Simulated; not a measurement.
**Zr3B2: one candidate structure**

Aim: relax Zr3B2 from this start, Ni3S2 type (R32, No. 155), and see where it ends.

Program: an electronic-structure code. Level of theory: DFT PBE, scalar-relativistic, plane waves, PAW. These are calculated values, not measurements.

**1. The starting structure**

It takes space group R32 (No. 155, trigonal). Conventional cell: a = 5.449 Å, b = 5.449 Å, c = 6.769 Å, α = 90.00°, β = 90.00°, γ = 120.00°. Zr (site symmetry 2) has 4 B at 2.14 to 2.18 Å and 4 Zr at 2.37 to 2.41 Å as nearest neighbours. B (site symmetry 3) has 6 Zr at 2.14 to 2.18 Å as nearest neighbours.

Coordinates:

```cif
data_structure
_symmetry_space_group_name_H-M 'R32:H'
_symmetry_Int_Tables_number 155
_cell_length_a 5.4494
_cell_length_b 5.4494
_cell_length_c 6.7689
_cell_angle_alpha 90.000
_cell_angle_beta 90.000
_cell_angle_gamma 120.000
_cell_volume 174.08
loop_
_atom_site_label
_atom_site_type_symbol
_atom_site_symmetry_multiplicity
_atom_site_Wyckoff_symbol
_atom_site_fract_x
_atom_site_fract_y
_atom_site_fract_z
_atom_site_occupancy
Zr1 Zr 9 e 0.33333 0.41157 0.16667 1
B1 B 6 c 0.33333 0.66667 0.91877 1
```

**2. Quick check of gap, pressure and forces**

The input, input.yaml:

```yaml
crystal:
  lattice:
    - [2.7247221843, 1.5731190866, 2.2563116972]
    - [-2.7247221843, 1.5731190866, 2.2563116972]
    - [0.0, -3.1462381731, 2.2563116972]
  atoms:
    - { symbol: Zr, position: [0.5, 0.2449, 0.7551] }
    - { symbol: Zr, position: [0.7551, 0.5, 0.2449] }
    - { symbol: Zr, position: [0.2449, 0.7551, 0.5] }
    - { symbol: B, position: [0.2521, 0.2521, 0.2521] }
    - { symbol: B, position: [0.7479, 0.7479, 0.7479] }
basis:
  ecutwfc: 420
kpoints:
  mp_grid: { grid: [6, 6, 6] }
hamiltonian:
  xc: pbe
scf:
  occupations: { method: gaussian, width: 0.1 }
  lower_state_search: "off"
output:
  forces: true
  stress: true
  eigenvalues: true
```

Run with:

```sh
> dft run input.yaml --threads 1 --pin off --max-ram 2560MiB --backend cpu --events-out ev --progress --plain --runs-dir out
```

Log (excerpt; [...] marks lines left out):

```text
Warning: RAYON_NUM_THREADS=1 ignored (pool sized by the plan → 1); use --threads N
[...]
Pseudopotentials: kind: paw
Pseudopotential: Zr, paw, valence charge 12, recommended cutoff 420 eV (normal), Zr.paw
Pseudopotential: B, paw, valence charge 3, recommended cutoff 420 eV (normal), B.paw
Functional definition: PBE
[...]
Crystal: 5 atoms, lattice volume = 58.028 Å³
Basis set: ecut = 420 eV, 1165 PW (Γ), exchange–correlation on 54×54×54 points (8 copies of the dense FFT grid, shifted against one another)
Bands: 26, of which v1, the nominal top of the filled ones, is band 21 counted from 1 (20 counted from 0)
Symmetry: 6 space group operations
Space group: R32 (ITA 155), of the structure as read, at distance tolerance 3.9e-5 Å
k-points: 32 of 216 (time reversal used)
[...]
SCF iter   1: F=—  HF=-12852.434906 eV  |F-HF|=—  |Δ(HF+E_count)|=         —  Δρ=1.74e-2  dr2=1.70e-1  ethr=1.77e-3  ⟨swp⟩=5.8  Hψ=3642  notcnv=0
[...]
SCF iter   7: F=-12852.395500 eV  HF=-12852.395500 eV  |F-HF|=3.00e-9  |Δ(HF+E_count)|=   5.02e-9  Δρ=3.75e-6  dr2=1.12e-8  ethr=2.38e-10  ⟨swp⟩=6.5  Hψ=3356  notcnv=0
[...]
SCF converged after 7 iterations
Free energy (F): -12852.395500 eV
[...]
E sigma→0 (E₀):  -12852.390364 eV
Entropy (-TS):   -0.010273 eV (-2.055 meV/atom)
Fermi energy:    19.458049 eV
[...]
--- Forces (eV/Å), atoms counted from 1 ---
  atom   1  Zr     2.29985851    -3.98347178     0.00000000
  atom   2  Zr     2.29985851     3.98347178    -0.00000000
  atom   3  Zr    -4.59971701     0.00000000     0.00000000
  atom   4  B      0.00000000    -0.00000000    -1.62444764
  atom   5  B     -0.00000000     0.00000000     1.62444764
[...]
--- Stress (GPa, compression-positive) ---
       98.658205      -0.000000      -0.000000
       -0.000000      98.658205       0.000000
       -0.000000       0.000000     127.265174
  P = ⅓ Tr σ = 108.1939 GPa (1081.939 kbar)
--- Band table (eV; the first three rows and the last of 32) ---
  k-point 0: bands = ["-29.4742", "-27.9596", "-27.9596", "-8.9005", "-8.5016", "-8.5016", "-7.1528", "-7.1528", "-6.0748", "-5.6261", "-5.6261", "-4.9142", "10.7467", "12.0716", "15.2825", "15.2825", "15.6501", "16.7798", "16.7798", "18.1057", "18.5429", "20.7046", "20.9244", "20.9244", [...]
[...]
```

Wall time 8 s (1 thread of an x86-64 CPU, shared host); peak memory 0.33 GiB.

The probe gives pressure 108.2 GPa, largest force 4.60 eV/Å, gap on this mesh none (metal). With stress or forces this large, a rough relaxation on a coarse mesh goes ahead of the careful one.

**3. Coarse relaxation**

input.yaml, as its differences from that of step 2:

```diff
@@ -24 +24,6 @@
   eigenvalues: true
+relax:
+  adjacent_minimum: "off"
+  f_tol: 0.04
+  max_steps: 70
+  cell: { stress_tol: 0.4 }
```

Run with:

```sh
> dft run input.yaml --threads 1 --pin off --max-ram 2560MiB --backend cpu --events-out ev --progress --plain --runs-dir out
```

Log:

```text
Warning: RAYON_NUM_THREADS=1 ignored (pool sized by the plan → 1); use --threads N
Engine: dft, x86_64-unknown-linux-gnu
Pseudopotentials: kind: paw
Pseudopotential: Zr, paw, valence charge 12, recommended cutoff 420 eV (normal), Zr.paw
Pseudopotential: B, paw, valence charge 3, recommended cutoff 420 eV (normal), B.paw
Functional definition: PBE
  parameter kappa = 0.804
  parameter beta = 0.06672455060314922
  exchange = pbe_x(kappa = kappa, mu = beta*pi^2/3)
  correlation = pbe_c(beta = beta)
Crystal: 5 atoms, lattice volume = 58.028 Å³
Basis set: ecut = 420 eV, 1165 PW (Γ), exchange–correlation on 54×54×54 points (8 copies of the dense FFT grid, shifted against one another)
Bands: 26, of which v1, the nominal top of the filled ones, is band 21 counted from 1 (20 counted from 0)
Symmetry: 6 space group operations
Space group: R32 (ITA 155), of the structure as read, at distance tolerance 3.9e-5 Å
k-points: 32 of 216 (time reversal used)
Non-local potential: Zr, projectors of the file, l = 0: 3, l = 1: 2, l = 2: 2, l = 3: 2
Non-local potential: B, projectors of the file, l = 0: 2, l = 1: 2, l = 2: 1
PAW form: soft (Blöchl's): semilocal exchange-correlation on the pseudo side does not see the compensation charge
PAW one-centre angular grid: Zr, 590 points (default); XC on 64 Gauss nodes
PAW one-centre angular grid: B, 110 points (default); XC on 64 Gauss nodes
Initial density: superposition of atomic densities (neutral atoms: chi_scale 0, normalization atom), corrected by the library's trained network
Initial wavefunctions: pseudopotential atomic-orbital guess
Functional: x = pbe(κ = 0.804, μ = 0.2195149727645171), c = pbe(β = 0.06672455060314922)
SCF iter   1: F=—  HF=-12852.434906 eV  |F-HF|=—  |Δ(HF+E_count)|=         —  Δρ=1.74e-2  dr2=1.70e-1  ethr=1.77e-3  ⟨swp⟩=5.8  Hψ=3643  notcnv=0
preconditioner: auto → Kerker (q_TF=auto, 2.585 Å⁻¹)  [metal: Δε(μ)=0.119 eV  Ē_g=17.139 eV  σ=0.100 eV  W_gap=0.49  n_scr=18 (ndim 8)  ℏωp=29.2 eV  f_vac=0.000  D(μ)=1.93/eV (n_scr^D=18)]
SCF iter   2: F=—  HF=-12852.405278 eV  |F-HF|=—  |Δ(HF+E_count)|=   2.96e-2  Δρ=9.61e-3  dr2=4.94e-2  ethr=4.05e-4  ⟨swp⟩=1.0  Hψ=1088  notcnv=0
SCF iter   3: F=—  HF=-12852.395437 eV  |F-HF|=—  |Δ(HF+E_count)|=   9.84e-3  Δρ=1.44e-3  dr2=9.45e-4  ethr=1.18e-4  ⟨swp⟩=2.4  Hψ=1312  notcnv=0  defer=1
SCF iter   4: F=—  HF=-12852.395501 eV  |F-HF|=—  |Δ(HF+E_count)|=   6.41e-5  Δρ=3.69e-4  dr2=7.78e-5  ethr=2.25e-6  ⟨swp⟩=2.4  Hψ=1173  notcnv=0  defer=1
SCF iter   5: F=—  HF=-12852.395500 eV  |F-HF|=—  |Δ(HF+E_count)|=   1.37e-6  Δρ=8.53e-5  dr2=4.50e-6  ethr=1.85e-7  ⟨swp⟩=2.0  Hψ=1051  notcnv=0  defer=1
SCF iter   6: F=—  HF=-12852.395500 eV  |F-HF|=—  |Δ(HF+E_count)|=   6.39e-7  Δρ=1.69e-5  dr2=1.88e-7  ethr=1.07e-8  ⟨swp⟩=2.0  Hψ=1085  notcnv=0  defer=1
SCF iter   7: F=-12852.395500 eV  HF=-12852.395500 eV  |F-HF|=3.00e-9  |Δ(HF+E_count)|=   5.04e-9  Δρ=3.75e-6  dr2=1.12e-8  ethr=2.38e-10  ⟨swp⟩=6.5  Hψ=3356  notcnv=0
SCF 1 converged in 7 iterations: F = -12852.395500 eV  dr2 = 1.12e-8
relax step   1: F+E_penalty+E_count = -12852.39550039 eV  Δ(F+E_penalty+E_count) = +0.000e0 eV  max|allowed force component| = 4.600e0 eV/Å  Δτ_max = 0.0000 Å  P = +108.194 GPa  Ω = 58.028 Å³  (7 SCF iters, dr2 threshold 1.00e-7 eV, accepted)
Crystal: 5 atoms, lattice volume = 65.449 Å³
Basis set: ecut = 420 eV, 1285 PW (Γ), exchange–correlation on 54×54×54 points (8 copies of the dense FFT grid, shifted against one another)
Initial density: handed on by an earlier stage of this run
Initial wavefunctions: those handed on with the density
iter 1 solved again at ethr=1.48e-3 eV; its pass at ethr=3.10e-3 eV (dr2=6.21e-1 eV) is discarded
SCF iter   1: F=—  HF=-12856.993844 eV  |F-HF|=—  |Δ(HF+E_count)|=         —  Δρ=2.26e-2  dr2=6.25e-1  ethr=1.48e-3  ⟨swp⟩=1.0  Hψ=4562  notcnv=0
preconditioner: auto → Kerker (q_TF=auto, 2.534 Å⁻¹)  [metal: Δε(μ)=0.096 eV  Ē_g=5.088 eV  σ=0.100 eV  W_gap=0.49  n_scr=18 (ndim 8)  ℏωp=19.5 eV  f_vac=0.000  D(μ)=2.28/eV (n_scr^D=18)]
SCF iter   2: F=—  HF=-12856.861669 eV  |F-HF|=—  |Δ(HF+E_count)|=   1.32e-1  Δρ=1.11e-2  dr2=1.79e-1  ethr=1.48e-3  ⟨swp⟩=2.3  Hψ=1144  notcnv=0
SCF iter   3: F=—  HF=-12856.811917 eV  |F-HF|=—  |Δ(HF+E_count)|=   4.98e-2  Δρ=2.75e-3  dr2=1.17e-2  ethr=4.25e-4  ⟨swp⟩=2.0  Hψ=1272  notcnv=0
SCF iter   4: F=—  HF=-12856.808946 eV  |F-HF|=—  |Δ(HF+E_count)|=   2.97e-3  Δρ=7.97e-4  dr2=5.66e-4  ethr=2.78e-5  ⟨swp⟩=2.0  Hψ=1198  notcnv=0
SCF iter   5: F=—  HF=-12856.808910 eV  |F-HF|=—  |Δ(HF+E_count)|=   3.58e-5  Δρ=1.29e-4  dr2=1.13e-5  ethr=1.35e-6  ⟨swp⟩=2.0  Hψ=1040  notcnv=0
SCF iter   6: F=—  HF=-12856.808769 eV  |F-HF|=—  |Δ(HF+E_count)|=   1.41e-4  Δρ=2.95e-5  dr2=6.95e-7  ethr=2.70e-8  ⟨swp⟩=2.1  Hψ=1116  notcnv=0
SCF iter   7: F=-12856.808769 eV  HF=-12856.808769 eV  |F-HF|=5.32e-9  |Δ(HF+E_count)|=   2.53e-8  Δρ=7.06e-6  dr2=4.23e-8  ethr=1.19e-9  ⟨swp⟩=5.7  Hψ=3459  notcnv=0
SCF 2 converged in 7 iterations: F = -12856.808769 eV  dr2 = 4.23e-8
relax step   2: F+E_penalty+E_count = -12856.80876884 eV  Δ(F+E_penalty+E_count) = -4.413e0 eV  max|allowed force component| = 2.812e0 eV/Å  Δτ_max = 0.0423 Å  P = +63.405 GPa  Ω = 65.449 Å³  energy of the carried Pulay correction = -7.352e-3 eV  (7 SCF iters, dr2 threshold 5.00e-7 eV, accepted)
Crystal: 5 atoms, lattice volume = 72.548 Å³
Basis set: ecut = 420 eV, 1383 PW (Γ), exchange–correlation on 54×54×54 points (8 copies of the dense FFT grid, shifted against one another)
iter 1 solved again at ethr=8.16e-4 eV; its pass at ethr=3.10e-3 eV (dr2=3.43e-1 eV) is discarded
SCF iter   1: F=—  HF=-12859.594686 eV  |F-HF|=—  |Δ(HF+E_count)|=         —  Δρ=1.65e-2  dr2=3.44e-1  ethr=8.16e-4  ⟨swp⟩=1.0  Hψ=4484  notcnv=0
preconditioner: auto → Kerker (q_TF=auto, 2.491 Å⁻¹)  [metal: Δε(μ)=0.044 eV  Ē_g=4.717 eV  σ=0.100 eV  W_gap=0.24  n_scr=18 (ndim 8)  ℏωp=18.5 eV  f_vac=0.000  D(μ)=2.86/eV (n_scr^D=26)]
SCF iter   2: F=—  HF=-12859.527776 eV  |F-HF|=—  |Δ(HF+E_count)|=   6.69e-2  Δρ=8.08e-3  dr2=9.25e-2  ethr=8.16e-4  ⟨swp⟩=2.6  Hψ=1140  notcnv=0
SCF iter   3: F=—  HF=-12859.504619 eV  |F-HF|=—  |Δ(HF+E_count)|=   2.32e-2  Δρ=2.17e-3  dr2=8.16e-3  ethr=2.20e-4  ⟨swp⟩=2.0  Hψ=1066  notcnv=0
SCF iter   4: F=—  HF=-12859.502575 eV  |F-HF|=—  |Δ(HF+E_count)|=   2.04e-3  Δρ=5.59e-4  dr2=3.11e-4  ethr=1.94e-5  ⟨swp⟩=2.0  Hψ=1087  notcnv=0
SCF iter   5: F=—  HF=-12859.502581 eV  |F-HF|=—  |Δ(HF+E_count)|=   5.21e-6  Δρ=9.25e-5  dr2=6.61e-6  ethr=7.40e-7  ⟨swp⟩=2.0  Hψ=1049  notcnv=0
SCF iter   6: F=-12859.502582 eV  HF=-12859.502582 eV  |F-HF|=4.81e-8  |Δ(HF+E_count)|=   1.81e-6  Δρ=1.92e-5  dr2=3.83e-7  ethr=1.19e-9  ⟨swp⟩=6.9  Hψ=4115  notcnv=0
SCF 3 converged in 6 iterations: F = -12859.502582 eV  dr2 = 3.83e-7
relax step   3: F+E_penalty+E_count = -12859.50258242 eV  Δ(F+E_penalty+E_count) = -2.694e0 eV  max|allowed force component| = 1.524e0 eV/Å  Δτ_max = 0.0547 Å  P = +36.621 GPa  Ω = 72.548 Å³  energy of the carried Pulay correction = -1.361e-2 eV  (6 SCF iters, dr2 threshold 5.00e-7 eV, accepted)
[... from here on, the SCF cycles and remarks between the steps are left out ...]
relax step   4: F+E_penalty+E_count = -12861.09566922 eV  Δ(F+E_penalty+E_count) = -1.593e0 eV  max|allowed force component| = 1.065e0 eV/Å  Δτ_max = 0.0732 Å  P = +19.876 GPa  Ω = 78.974 Å³  energy of the carried Pulay correction = -1.872e-2 eV  (6 SCF iters, dr2 threshold 5.00e-7 eV, accepted)
relax step   5: F+E_penalty+E_count = -12862.01664247 eV  Δ(F+E_penalty+E_count) = -9.210e-1 eV  max|allowed force component| = 8.351e-1 eV/Å  Δτ_max = 0.0890 Å  P = +8.898 GPa  Ω = 84.448 Å³  energy of the carried Pulay correction = -2.272e-2 eV  (6 SCF iters, dr2 threshold 5.00e-7 eV, accepted)
relax step   6: F+E_penalty+E_count = -12862.46892939 eV  Δ(F+E_penalty+E_count) = -4.523e-1 eV  max|allowed force component| = 4.350e-1 eV/Å  Δτ_max = 0.0924 Å  P = +2.244 GPa  Ω = 88.228 Å³  energy of the carried Pulay correction = -2.532e-2 eV  (6 SCF iters, dr2 threshold 5.00e-7 eV, accepted)
relax step   7: F+E_penalty+E_count = -12862.62293173 eV  Δ(F+E_penalty+E_count) = -1.540e-1 eV  max|allowed force component| = 2.127e-1 eV/Å  Δτ_max = 0.0835 Å  P = +4.027 GPa  Ω = 85.807 Å³  energy of the carried Pulay correction = -2.367e-2 eV  (6 SCF iters, dr2 threshold 5.00e-7 eV, accepted)
relax step   8: F+E_penalty+E_count = -12862.66517666 eV  Δ(F+E_penalty+E_count) = -4.224e-2 eV  max|allowed force component| = 1.503e-1 eV/Å  Δτ_max = 0.0427 Å  P = -0.167 GPa  Ω = 88.359 Å³  energy of the carried Pulay correction = -2.540e-2 eV  (6 SCF iters, dr2 threshold 5.00e-7 eV, accepted)
relax step   9: F+E_penalty+E_count = -12862.66756147 eV  Δ(F+E_penalty+E_count) = -2.385e-3 eV  max|allowed force component| = 3.665e-2 eV/Å  Δτ_max = 0.0083 Å  P = +0.180 GPa  Ω = 88.127 Å³  energy of the carried Pulay correction = -2.525e-2 eV  (5 SCF iters, dr2 threshold 5.00e-7 eV, accepted)
relax step  10: F+E_penalty+E_count = -12862.66772707 eV  Δ(F+E_penalty+E_count) = -1.656e-4 eV  max|allowed force component| = 1.216e-2 eV/Å  Δτ_max = 0.0026 Å  P = -0.092 GPa  Ω = 88.264 Å³  energy of the carried Pulay correction = -2.534e-2 eV  (4 SCF iters, dr2 threshold 5.00e-7 eV, accepted)
relax step  11: F+E_penalty+E_count = -12862.83466549 eV  Δ(F+E_penalty+E_count) = -1.669e-1 eV  max|allowed force component| = 1.832e-2 eV/Å  Δτ_max = 0.0000 Å  P = +1.603 GPa  Ω = 88.264 Å³  stress off target by 3.80e0 GPa  SCF on the basis re-selected at this cell (its energy is not comparable with the rows above)  (6 SCF iters)
relax step  12: F+E_penalty+E_count = -12862.85143431 eV  Δ(F+E_penalty+E_count) = -1.677e-2 eV  max|allowed force component| = 4.891e-3 eV/Å  Δτ_max = 0.0053 Å  P = +0.344 GPa  Ω = 89.094 Å³  energy of the carried Pulay correction = -3.678e-4 eV  (5 SCF iters, dr2 threshold 5.00e-7 eV, accepted)
relax step  13: F+E_penalty+E_count = -12862.85210448 eV  Δ(F+E_penalty+E_count) = -6.702e-4 eV  max|allowed force component| = 4.282e-4 eV/Å  Δτ_max = 0.0022 Å  P = -0.005 GPa  Ω = 89.320 Å³  energy of the carried Pulay correction = -4.712e-4 eV  (4 SCF iters, dr2 threshold 5.00e-7 eV, accepted)
iter 1 solved again at ethr=4.37e-8 eV; its pass at ethr=3.10e-3 eV (dr2=1.84e-5 eV) is discarded
SCF iter   1: F=—  HF=-12862.852665 eV  |F-HF|=—  |Δ(HF+E_count)|=         —  Δρ=3.99e-5  dr2=4.78e-7  ethr=4.37e-8  ⟨swp⟩=3.7  Hψ=5569  notcnv=0
preconditioner: auto → Kerker (q_TF=auto, 2.406 Å⁻¹)  [metal: Δε(μ)=0.065 eV  Ē_g=3.912 eV  σ=0.100 eV  W_gap=0.32  n_scr=20 (ndim 8)  ℏωp=16.7 eV  f_vac=0.000  D(μ)=3.03/eV (n_scr^D=20)]
SCF iter   2: F=—  HF=-12862.852647 eV  |F-HF|=—  |Δ(HF+E_count)|=   1.87e-5  Δρ=2.20e-5  dr2=1.83e-7  ethr=1.14e-9  ⟨swp⟩=2.0  Hψ=1032  notcnv=0
SCF iter   3: F=—  HF=-12862.852647 eV  |F-HF|=—  |Δ(HF+E_count)|=   3.91e-7  Δρ=4.58e-6  dr2=2.50e-8  ethr=4.35e-10  ⟨swp⟩=2.4  Hψ=1112  notcnv=0
SCF iter   4: F=-12862.852647 eV  HF=-12862.852647 eV  |F-HF|=1.77e-9  |Δ(HF+E_count)|=   1.27e-9  Δρ=1.62e-6  dr2=1.38e-9  ethr=7.62e-12  ⟨swp⟩=3.0  Hψ=3090  notcnv=0
SCF 14 converged in 4 iterations: F = -12862.852647 eV  dr2 = 1.38e-9
relax step  14: F+E_penalty+E_count = -12862.85264697 eV  Δ(F+E_penalty+E_count) = -5.425e-4 eV  max|allowed force component| = 5.044e-4 eV/Å  Δτ_max = 0.0000 Å  P = -0.004 GPa  Ω = 89.320 Å³  stress off target by 2.25e-2 GPa  SCF on the basis re-selected at this cell (its energy is not comparable with the rows above)  (4 SCF iters)
basis re-selected at this cell: Δ(F+E_penalty+E_count) = -5.425e-4 eV, ΔP = +0.001 GPa vs the last step (what re-selecting the basis moved, of the pressure what is left beyond the Pulay correction that the steps carried, after the strain that the cell walked since its last selection, with what the two solves' SCF thresholds leave and, on support functions, any second-order correction that the steps lacked; it is no measure of the basis error at this ecutwfc). This SCF's stress stands 2.25e-2 GPa from its target on what of the cell is left free (relax.cell.stress_tol is 4.00e-1 GPa) and its largest allowed force component is 5.04e-4 eV/Å (relax.f_tol is 4.00e-2 eV/Å): within both
SCF converged after 4 iterations
Free energy (F): -12862.852647 eV
Harris-Foulkes:  -12862.852647 eV  (|F-HF|=1.77e-9)
Internal energy: -12862.837479 eV  (E = F + TS)
E sigma→0 (E₀):  -12862.845063 eV
Entropy (-TS):   -0.015168 eV (-3.034 meV/atom)
Fermi energy:    11.905285 eV
--- Per-component energies (eV) ---
  E_band       = -314.264553
  E_kinetic    = 1091.871478
  E_local      = -2157.333913  (includes V_loc(G=0)·N_el)
  E_nonlocal   = 265.217979
  E_hartree    = 689.928194
  E_xc         = -547.950831
  E_vxc        = -647.375874  (∫ρ·V_xc dr)
  E_paw        = -9019.249090  (= ΣΔE_a)
  E_vpaw       = -246.501587  (= ΣTr[D̂ρ^β])
  E_aug_tail   = 0.000070  (compensation charges beyond the density's cutoff)
  E_ewald      = -3185.321365
  E_smearing   = -0.015168  (= −TS)
  E_closure    = 0.000000  (closes the sum)
  Σ components = -12862.852647   (vs F -12862.852647, Δ=0.00e0)
--- Forces (eV/Å), atoms counted from 1 ---
  atom   1  Zr    -0.00025222     0.00043686    -0.00000000
  atom   2  Zr    -0.00025222    -0.00043686     0.00000000
  atom   3  Zr     0.00050444    -0.00000000     0.00000000
  atom   4  B      0.00000000     0.00000000     0.00033401
  atom   5  B      0.00000000    -0.00000000    -0.00033401
  max |Σ_I F_I| component: 2.59e-16 eV/Å
--- Stress (GPa, compression-positive) ---
        0.005891      -0.000000       0.000000
       -0.000000       0.005891      -0.000000
        0.000000      -0.000000      -0.022504
  P = ⅓ Tr σ = -0.0036 GPa (-0.036 kbar)
--- Band table (eV; the first three rows and the last of 32) ---
  k-point 0: bands = ["-36.5541", "-36.4128", "-36.4128", "-14.7520", "-14.7271", "-14.7271", "-14.6687", "-14.6687", "-14.6225", "-14.3695", "-14.3695", "-14.0800", "3.9057", "6.0546", "9.1419", "9.1419", "9.9558", "10.7680", "11.0817", "11.1623", "11.1623", "11.2456", "13.1685", "13.1685", "13.7791", "13.7791"]
  k-point 1: bands = ["-36.5463", "-36.4322", "-36.4011", "-14.8377", "-14.7811", "-14.7204", "-14.6440", "-14.5939", "-14.5443", "-14.3977", "-14.3725", "-14.1049", "4.1260", "6.0195", "8.9716", "9.3847", "9.8611", "10.5794", "10.8206", "11.2170", "11.3166", "11.6773", "12.9649", "13.2210", "13.2729", "14.2643"]
  k-point 2: bands = ["-36.5254", "-36.4585", "-36.3953", "-14.9172", "-14.7899", "-14.7498", "-14.6288", "-14.5365", "-14.4328", "-14.4181", "-14.3709", "-14.1748", "4.6945", "5.8441", "8.8551", "9.4677", "9.6852", "10.3776", "10.7867", "11.3778", "11.5587", "12.1687", "12.6256", "12.8937", "13.6798", "14.2846"]
  k-point 31: bands = ["-36.4635", "-36.4635", "-36.4498", "-15.0549", "-14.8303", "-14.7447", "-14.7447", "-14.6672", "-14.2908", "-14.2908", "-14.2392", "-14.2392", "6.5538", "6.6350", "8.1749", "9.5216", "9.5216", "10.6710", "10.8194", "10.8194", "11.9832", "12.6165", "12.6165", "13.4377", "13.4377", "13.8406"]
--- Relaxed structure (12 steps of the walk, 12 accepted, 2 SCFs on fresh bases) ---
  F+E_penalty+E_count = -12862.85264697 eV   max|allowed force component| = 5.044e-4 eV/Å   (the final SCF, on the basis selected at the relaxed cell)
  cell:  # Å, volume = 89.3199 Å³
    - [2.9363191388962524, 1.6952846452904917, 2.99055151587257]
    - [-2.9363191388962524, 1.6952846452904917, 2.99055151587257]
    - [-1.9442782935149203e-17, -3.3905692905147125, 2.9905515159101372]
  atoms:
    - { symbol: Zr, position: [0.5000000000000001, 0.18684412439960107, 0.8131558756003991] }
    - { symbol: Zr, position: [0.8131558756003988, 0.4999999999999998, 0.1868441243996008] }
    - { symbol: Zr, position: [0.18684412439960096, 0.8131558756003989, 0.4999999999999999] }
    - { symbol: B, position: [0.31634570159488384, 0.31634570159488384, 0.3163457015948839] }
    - { symbol: B, position: [0.6836542984051162, 0.6836542984051163, 0.6836542984051162] }
```

Run time: 2.4 min. Hardware: 1 thread of an x86-64 CPU, shared host; peak memory 0.39 GiB.

The steps of the relaxation:

```
step  energy from step 1 (eV/cell)  largest force component (eV/Å)  pressure (GPa)  volume (Å³)
   1                        0.0000                          4.5997          108.19        58.03
   2                       -4.4133                          2.8115           63.41        65.45
   3                       -7.1071                          1.5238           36.62        72.55
   4                       -8.7002                          1.0646           19.88        78.97
   5                       -9.6211                          0.8351            8.90        84.45
   6                      -10.0734                          0.4350            2.24        88.23
   7                      -10.2274                          0.2127            4.03        85.81
   8                      -10.2697                          0.1503           -0.17        88.36
   9                      -10.2721                          0.0366            0.18        88.13
  10                      -10.2722                          0.0122           -0.09        88.26
  11                      -10.4392                          0.0183            1.60        88.26
  12                      -10.4559                          0.0049            0.34        89.09
  13                      -10.4566                          0.0004            0.00        89.32
  14                      -10.4571                          0.0005            0.00        89.32
```

Step 1 is the start. Steps 11, 14 each repeat the geometry before them on a plane-wave basis chosen anew, so the energy can jump there without any move.

Lengths and angles in the start's conventional setting:

|  | before | after | change |
| --- | --- | --- | --- |
| a (Å) | 5.449 | 5.873 | +7.8 % |
| b (Å) | 5.449 | 5.873 | +7.8 % |
| c (Å) | 6.769 | 8.972 | +32.5 % |
| volume (Å³/atom) | 11.61 | 17.86 | +53.9 % |
| shortest distance (Å) | 2.142 | 2.425 | +13.2 % |
| space group (0.01 Å) | R32 | R32 | same |

The run keeps the 6 symmetry operations of the start, so it could not have lowered the symmetry.

(Continued in part 2 of 2.)
